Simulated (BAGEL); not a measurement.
**GaHBrO (SMILES [OH][Ga][Br]) at ROHF/6-31G(d) (density fitting with qzvpp-jkfit, spherical functions)**

What is the vertical doublet–quartet gap of GaHBrO at ROHF/6-31G* (density fitting with qzvpp-jkfit, spherical functions)? 

The calculation is run with BAGEL 1.2.2.

1 further run of the same task is left out (set aside as unsound or not needed). Runs told in other sessions of the task aren't counted.

## (1) The system as given

GaHBrO has 4 atoms, charge 0, and is taken as a doublet. As SMILES, `[OH][Ga][Br]`. Geometry: relaxed at PBE0-D4/def2-TZVP.

Bond lengths: O1–Ga2 1.795 Å, Ga2–Br3 2.313 Å, O1–H4 0.961 Å. Angles: O1–Ga2–Br3 116.0°, Ga2–O1–H4 114.2°.

## (2) The energy at ROHF/6-31G(d) (density fitting with qzvpp-jkfit, spherical functions)

Input file input.json:

```json
{ "bagel" : [

{
  "title" : "molecule",
  "basis" : "6-31gs.json",
  "df_basis" : "qzvpp-jkfit",
  "angstrom" : true,
  "geometry" : [
    { "atom" : "O", "xyz" : [   -0.945400,    0.045500,   -0.527800 ] },
    { "atom" : "Ga", "xyz" : [    0.607600,    0.441600,    0.280200 ] },
    { "atom" : "Br", "xyz" : [    1.823300,   -1.358700,    1.075700 ] },
    { "atom" : "H", "xyz" : [   -1.429900,    0.811300,   -0.848400 ] }
  ]
},
{
  "title" : "rohf",
  "charge" : 0,
  "nopen" : 1
},
{
  "title" : "print",
  "file" : "orbitals.molden",
  "orbitals" : true
}

]}
```

The basis set 6-31G* is read from a file made from the Basis Set Exchange's data (not shown).

Launch:

```
$ BAGEL_NUM_THREADS=1 BAGEL input.json > input.out
```

Log:

```text
* using 1 threads per process

  ===============================================================
  ===============================================================

  *** Geometry ***

  { "atom" : "O", "xyz" : [     -1.786547,      0.085983,     -0.997397 ] },
  { "atom" : "Ga", "xyz" : [      1.148198,      0.834503,      0.529501 ] },
  { "atom" : "Br", "xyz" : [      3.445538,     -2.567571,      2.032778 ] },
  { "atom" : "H", "xyz" : [     -2.702119,      1.533135,     -1.603244 ] },

  Number of auxiliary basis functions:      627

  Since a DF basis is specified, we compute 2- and 3-index integrals:
    o Being stored without compression. Storage requirement is 0.032 GB

  Number of basis functions:       80
  Number of electrons      :       75

    * METHOD: MOLECULE                             0.49

  *** Open-shell HF ***

  === Nuclear Repulsion ===
   379.3200777306

      * DIIS with orbital gradients will be used.

  === ROHF iteration (6-31gs.json) ===
      0      -4570.34168625          0.03961781           0.36
      1      -4570.43354880          0.03385080           0.35
      2      -4570.49286197          0.02593134           0.35
      3      -4570.56909048          0.00134811           0.35
      4      -4570.57029735          0.00071494           0.34
      5      -4570.57075960          0.00030097           0.33
      6      -4570.57089763          0.00009414           0.36
      7      -4570.57094811          0.00004118           0.35
      8      -4570.57095766          0.00001267           0.32
      9      -4570.57095997          0.00000541           0.33
     10      -4570.57096018          0.00000236           0.34
     11      -4570.57096042          0.00000095           0.34
     12      -4570.57096045          0.00000026           0.34
     13      -4570.57096048          0.00000015           0.34
     14      -4570.57096048          0.00000006           0.34
     15      -4570.57096048          0.00000002           0.35
     16      -4570.57096048          0.00000001           0.34
     17      -4570.57096048          0.00000001           0.33
    * SCF iteration converged.

    * S^2 (ROHF) is 0.7500

    * Permanent dipole moment:
           (    0.198522,    -1.394116,     0.214767) a.u.

    * METHOD: ROHF                                 6.57

    * METHOD: PRINT                                0.02

  ===============================================================
```

Wall time 7.2 s (1 thread of Arm Neoverse V1, shared host); peak memory 0.16 GiB.

## (3) The quartet, same level

Input file hf.json:

```json
{ "bagel": [

{
  "title": "molecule",
  "basis": "6-31gs.json",
  "df_basis": "qzvpp-jkfit",
  "angstrom": true,
  "geometry": [
    { "atom": "O", "xyz": [   -0.945400,    0.045500,   -0.527800 ] },
    { "atom": "Ga", "xyz": [    0.607600,    0.441600,    0.280200 ] },
    { "atom": "Br", "xyz": [    1.823300,   -1.358700,    1.075700 ] },
    { "atom": "H", "xyz": [   -1.429900,    0.811300,   -0.848400 ] }
  ]
},
{ "title": "rohf", "nopen": 3 },
{ "title": "print", "file": "orbitals.molden", "orbitals": true }

]}
```

The basis set 6-31G* is read from a file made from the Basis Set Exchange's data (not shown).

Launch:

```
$ BAGEL_NUM_THREADS=1 BAGEL hf.json > hf.out
```

Log:

```text
* using 1 threads per process

  ===============================================================
  ===============================================================

  *** Geometry ***

  { "atom" : "O", "xyz" : [     -1.786547,      0.085983,     -0.997397 ] },
  { "atom" : "Ga", "xyz" : [      1.148198,      0.834503,      0.529501 ] },
  { "atom" : "Br", "xyz" : [      3.445538,     -2.567571,      2.032778 ] },
  { "atom" : "H", "xyz" : [     -2.702119,      1.533135,     -1.603244 ] },

  Number of auxiliary basis functions:      627

  Since a DF basis is specified, we compute 2- and 3-index integrals:
    o Being stored without compression. Storage requirement is 0.032 GB

  Number of basis functions:       80
  Number of electrons      :       75

    * METHOD: MOLECULE                             0.54

  *** Open-shell HF ***

  === Nuclear Repulsion ===
   379.3200777306

      * DIIS with orbital gradients will be used.

  === ROHF iteration (6-31gs.json) ===
      0      -4570.13578359          0.03838182           0.34
      1      -4570.23843261          0.03219582           0.33
      2      -4570.30151273          0.02433437           0.34
      3      -4570.37199320          0.00137451           0.33
      4      -4570.37375120          0.00071138           0.34
      5      -4570.37426392          0.00033280           0.34
      6      -4570.37442698          0.00013835           0.35
      7      -4570.37448549          0.00009762           0.35
      8      -4570.37450753          0.00007494           0.34
      9      -4570.37452536          0.00005345           0.35
     10      -4570.37453675          0.00003173           0.34
     11      -4570.37454044          0.00001183           0.34
     12      -4570.37454026          0.00000509           0.33
     13      -4570.37454033          0.00000237           0.33
     14      -4570.37454044          0.00000116           0.35
     15      -4570.37454053          0.00000072           0.35
     16      -4570.37454057          0.00000047           0.35
     17      -4570.37454058          0.00000038           0.34
     18      -4570.37454060          0.00000030           0.34
     19      -4570.37454060          0.00000020           0.34
     20      -4570.37454060          0.00000010           0.34
     21      -4570.37454059          0.00000006           0.34
     22      -4570.37454060          0.00000004           0.34
     23      -4570.37454060          0.00000003           0.34
     24      -4570.37454060          0.00000003           0.33
     25      -4570.37454060          0.00000003           0.32
     26      -4570.37454060          0.00000003           0.34
     27      -4570.37454060          0.00000003           0.35
     28      -4570.37454060          0.00000003           0.36
     29      -4570.37454060          0.00000003           0.35
     30      -4570.37454060          0.00000003           0.33
     31      -4570.37454060          0.00000003           0.33
     32      -4570.37454060          0.00000003           0.35
     33      -4570.37454060          0.00000002           0.35
     34      -4570.37454060          0.00000001           0.31
    * SCF iteration converged.

    * S^2 (ROHF) is 3.7500

    * Permanent dipole moment:
           (   -1.162414,     0.619225,    -0.675606) a.u.

    * METHOD: ROHF                                12.31

    * METHOD: PRINT                                0.02

  ===============================================================
```

It took 13 s on 1 thread of Arm Neoverse V1, shared host.

## (4) Summary of results

At ROHF/6-31G* (density fitting with qzvpp-jkfit, spherical functions):

| quantity | value |
| --- | --- |
| doublet: total energy | -4570.57096 Eh |
| doublet: dipole moment | 3.62 D |
| doublet: ⟨S²⟩ | 0.750 |
| quartet: total energy | -4570.37454 Eh |
| quartet: dipole moment | 3.76 D |
| quartet: ⟨S²⟩ | 3.750 |
| vertical energy of the quartet above the doublet | 5.345 eV |

What this shows: At this shape the quartet lies 5.34 eV (516 kJ/mol) above the doublet.
